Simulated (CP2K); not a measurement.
**CH5BN2 (SMILES NB1CN1): PM6**

Aim: the energy difference between two shapes of CH5BN2 at PM6, from 2 runs. 

Program for the calculation: CP2K 2026.2.

3 further runs of the same task are left out: 1 that didn't finish, 2 set aside as unsound or not needed.

## 1. The system as given

The species is CH5BN2 (9 atoms), meant as a singlet with charge 0. SMILES: `NB1CN1`. Geometry: relaxed at GFN2-xTB.

Bond lengths: N1–B2 1.385 Å, B2–C3 1.542 Å, B2–N4 1.371 Å, C3–N4 1.471 Å, N1–H5 1.003 Å, N1–H6 1.004 Å, C3–H7 1.089 Å, C3–H8 1.090 Å, N4–H9 1.000 Å. Some angles: N1–B2–C3 154.6°, N1–B2–N4 145.1°, C3–B2–N4 60.3°, B2–C3–N4 54.1°, B2–N4–C3 65.6°, B2–N1–H5 123.1°, B2–N1–H6 123.0°, B2–C3–H7 124.6°, B2–C3–H8 121.7°, N4–C3–H7 114.6°.

## 2. Energy and gradient at PM6

The input, molecule.xyz:

```xyz
9

N     -0.646330     1.211100    -0.975540
B     -0.158710     0.209920    -0.151420
C      0.736220    -0.997830     0.192970
N     -0.240700    -0.363060     1.091260
H     -0.410240     1.283390    -1.948010
H     -1.342770     1.872000    -0.681090
H      0.508260    -2.029950    -0.067490
H      1.789140    -0.876950     0.449480
H     -0.234860    -0.308630     2.089830
```

The input, run.inp:

```
&global
  project run
  run_type ENERGY_FORCE
  print_level MEDIUM
&end global

&force_eval
  method QUICKSTEP
  &dft
    &qs
      method PM6
      eps_default 1.0E-10
      &se
        &coulomb
          cutoff [angstrom] 50
          rc_range [angstrom] 0
        &end coulomb
        &exchange
          cutoff [angstrom] 50
          rc_range [angstrom] 0
        &end exchange
      &end se
    &end qs
    ! isolated system
    &poisson
      periodic NONE
      poisson_solver ANALYTIC
    &end poisson
    &scf
      scf_guess ATOMIC
      eps_scf 1.0E-07
      max_scf 50
      &ot
        minimizer CG
        preconditioner FULL_ALL
      &end ot
      &outer_scf
        eps_scf 1.0E-07
        max_scf 10
      &end outer_scf
    &end scf
    ! extra output
    &print
      &moments
        periodic F
        reference COM
        max_moment 1
      &end moments
      &mo_cubes
        nlumo 1
        nhomo -1
        write_cube F
      &end mo_cubes
      &hirshfeld OFF
      &end hirshfeld
    &end print
  &end dft
  ! structure
  &subsys
    &cell
      abc 13.1 13.9 14
      periodic NONE
    &end cell
    &topology
      coord_file_name molecule.xyz
      coord_file_format XYZ
      &center_coordinates
      &end center_coordinates
    &end topology
  &end subsys
  &print
    &forces ON
    &end forces
  &end print
&end force_eval
```

Launch:

```bash
$ OMP_NUM_THREADS=1 cp2k.psmp -i run.inp -o run.out
```

The log of the run:

```text
CP2K| version string:                                       CP2K version 2026.2
[...]
 GLOBAL| Method name                                                        CP2K
[...]
 GLOBAL| Run type                                                   ENERGY_FORCE
[...]
                             - Atoms:                                          9
[...]
                             - Spherical basis functions:                     21
[...]
 Number of electrons:                                                         22
[...]
     1 OT CG       0.15E+00    0.0     0.39662828       -17.9054506609 -1.79E+01
[...]
    39 OT CG       0.77E-01    0.0     0.00000008       -22.2273191505 -1.63E-13
  *** SCF run converged in    39 steps ***
  Core-core repulsion energy [eV]:                           1291.25842877181412
  Core Hamiltonian energy [eV]:                              -971.62891902764306
  Two-electron integral energy [eV]:                        -1848.93124650043387
  Electronic energy [eV]:                                   -1896.09454227786000
  Total energy [eV]:                                         -604.83611350604576
  Atomic reference energy [eV]:                               605.26801134738616
  Heat of formation [kcal/mol]:                                 9.95980161783919
[...]
 SE_DIPOLE| Moment [Debye]          0.24078541      -1.52344498       0.37128162
 SE_DIPOLE| Derivative [a.u.]       0.00000000       0.00000000       0.00000000
 *** WARNING in qs_scf_post_se.F:140 :: Printing of MO cube files not ***
 *** implemented for Semi-Empirical method.                           ***
 ENERGY| Total FORCE_EVAL ( QS ) energy [hartree]            -22.227319150485528
 FORCES| Atomic forces [hartree/bohr]
 FORCES|   Atom     x               y               z               |f|
 FORCES|      1 -4.29931723E-03  1.30062552E-02 -1.45922037E-02   2.00144751E-02
 FORCES|      2 -1.56919147E-02  3.53664062E-02 -2.25754119E-02   4.47958491E-02
 FORCES|      3  3.03212841E-02 -3.07985738E-02  1.00220572E-03   4.32312020E-02
 FORCES|      4 -2.10620435E-02 -5.53019984E-03  4.55026764E-02   5.04448842E-02
 FORCES|      5  9.59801829E-04 -4.36848353E-03  4.99521635E-03   6.70500218E-03
 FORCES|      6  3.47771165E-03 -5.46055625E-03  2.67354492E-03   7.00428407E-03
 FORCES|      7  2.31049429E-03 -2.37311595E-03 -3.46626432E-03   4.79427278E-03
 FORCES|      8  2.98386501E-03 -1.72996895E-03 -4.99236839E-03   6.06794735E-03
 FORCES|      9  1.00011858E-03  1.88823691E-03 -8.54739497E-03   8.81042772E-03
 FORCES| Sum    -8.32667268E-17  6.76542156E-17  1.08246745E-15
 FORCES| Total atomic force                                       1.08777122E-15
[...]
```

Wall time 1 s (1 thread of Arm Neoverse N1, shared host); peak memory 0.14 GiB.

## 3. The distorted shape at the same level

molecule.xyz: that of step 2 with these lines changed.

```diff
@@ -3,3 +3,3 @@
 N     -0.646330     1.211100    -0.975540
-B     -0.158710     0.209920    -0.151420
+B     -0.166908     0.152629    -0.027168
 C      0.736220    -0.997830     0.192970
```

The input, gas.inp:

```
&GLOBAL
   PROJECT_NAME gas
   RUN_TYPE ENERGY_FORCE
   PRINT_LEVEL MEDIUM
&END GLOBAL
&FORCE_EVAL
   METHOD Quickstep
   &DFT
      # Quickstep
      &QS
         METHOD PM6
         EPS_DEFAULT 1.0E-10
         &SE
            &COULOMB
               CUTOFF [angstrom] 50
               RC_RANGE [angstrom] 0
            &END COULOMB
            &EXCHANGE
               CUTOFF [angstrom] 50
               RC_RANGE [angstrom] 0
            &END EXCHANGE
         &END SE
      &END QS
      &POISSON
         PERIODIC NONE
         POISSON_SOLVER ANALYTIC
      &END POISSON
      # self-consistent field
      &SCF
         SCF_GUESS ATOMIC
         EPS_SCF 1.0E-07
         MAX_SCF 50
         &OT
            MINIMIZER CG
            PRECONDITIONER FULL_ALL
         &END OT
         &OUTER_SCF
            EPS_SCF 1.0E-07
            MAX_SCF 10
         &END OUTER_SCF
      &END SCF
      &PRINT
         &MOMENTS
            PERIODIC F
            REFERENCE COM
            MAX_MOMENT 1
         &END MOMENTS
         &MO_CUBES
            NLUMO 1
            NHOMO -1
            WRITE_CUBE F
         &END MO_CUBES
         &HIRSHFELD OFF
         &END HIRSHFELD
      &END PRINT
   &END DFT
   &SUBSYS
      # box in angstrom
      &CELL
         ABC 13.1 13.9 14
         PERIODIC NONE
      &END CELL
      &TOPOLOGY
         COORD_FILE_NAME molecule.xyz
         COORD_FILE_FORMAT XYZ
         &CENTER_COORDINATES
         &END CENTER_COORDINATES
      &END TOPOLOGY
   &END SUBSYS
   # extra output
   &PRINT
      &FORCES ON
      &END FORCES
   &END PRINT
&END FORCE_EVAL
```

Launch:

```bash
$ OMP_NUM_THREADS=1 cp2k.psmp -i gas.inp > gas.out 2>&1
```

The log of the run:

```text
CP2K| version string:                                       CP2K version 2026.2
[...]
 GLOBAL| Method name                                                        CP2K
[...]
 GLOBAL| Run type                                                   ENERGY_FORCE
[...]
                             - Atoms:                                          9
[...]
                             - Spherical basis functions:                     21
[...]
 Number of electrons:                                                         22
[...]
     1 OT CG       0.15E+00    0.0     0.40248867       -17.8554443763 -1.79E+01
[...]
    40 OT CG       0.11E+00    0.0     0.00000008       -22.1886643454 -2.49E-13
  *** SCF run converged in    40 steps ***
  Core-core repulsion energy [eV]:                           1296.43406056205890
  Core Hamiltonian energy [eV]:                              -973.44907252408450
  Two-electron integral energy [eV]:                        -1853.53850160863408
  Electronic energy [eV]:                                   -1900.21832332840177
  Total energy [eV]:                                         -603.78426276634275
  Atomic reference energy [eV]:                               605.26801134738616
  Heat of formation [kcal/mol]:                                34.21605783459572
[...]
 SE_DIPOLE| Moment [Debye]          0.22302595      -0.75703863      -0.69636342
 SE_DIPOLE| Derivative [a.u.]       0.00000000       0.00000000       0.00000000
 *** WARNING in qs_scf_post_se.F:140 :: Printing of MO cube files not ***
 *** implemented for Semi-Empirical method.                           ***
 ENERGY| Total FORCE_EVAL ( QS ) energy [hartree]            -22.188664345377298
 FORCES| Atomic forces [hartree/bohr]
 FORCES|   Atom     x               y               z               |f|
 FORCES|      1  1.24056512E-02 -2.56560392E-02  2.99788071E-02   4.13625604E-02
 FORCES|      2 -6.01310680E-02  1.82475735E-01 -2.22035957E-01   2.93620683E-01
 FORCES|      3  6.38880991E-02 -7.31784767E-02  2.67448161E-03   9.71798926E-02
 FORCES|      4 -2.71236985E-02 -5.54946769E-02  1.92344080E-01   2.02018810E-01
 FORCES|      5  2.59754005E-03 -9.69477116E-03  9.78677435E-03   1.40184434E-02
 FORCES|      6  4.56593656E-03 -7.66541649E-03  1.72014669E-03   9.08654451E-03
 FORCES|      7  3.49800264E-03 -4.02243407E-03 -4.00661529E-03   6.66850540E-03
 FORCES|      8  4.32206219E-03 -2.59168122E-03 -4.97030306E-03   7.07820215E-03
 FORCES|      9 -4.02252529E-03 -4.17223971E-03 -5.49141511E-03   7.98397983E-03
 FORCES| Sum    -6.38378239E-16 -2.11636264E-16 -4.11129464E-16
 FORCES| Total atomic force                                       7.88253843E-16
[...]
```

Wall time 0.97 s (1 thread of Arm Neoverse N1, shared host); peak memory 0.14 GiB.

## 4. Summary of results

Level: PM6.

| quantity | value |
| --- | --- |
| first shape: total energy | -22.22732 Eh |
| first shape: dipole moment | 1.59 D |
| first shape: heat of formation at this unrelaxed shape | 10.0 kcal/mol |
| first shape: largest force on an atom | 2.594 eV/Å |
| distorted shape: total energy | -22.18866 Eh |
| distorted shape: dipole moment | 1.05 D |
| distorted shape: heat of formation at this unrelaxed shape | 34.2 kcal/mol |
| distorted shape: largest force on an atom | 15.099 eV/Å |
| energy change with the atoms displaced | 1.052 eV |

With the atoms displaced the energy rises by 1.05 eV (101 kJ/mol). The first shape isn't relaxed at this level, so the change isn't measured from a minimum. The largest force (first shape) is 2.59 eV/Å: the shape isn't a stationary point for this species at this level.
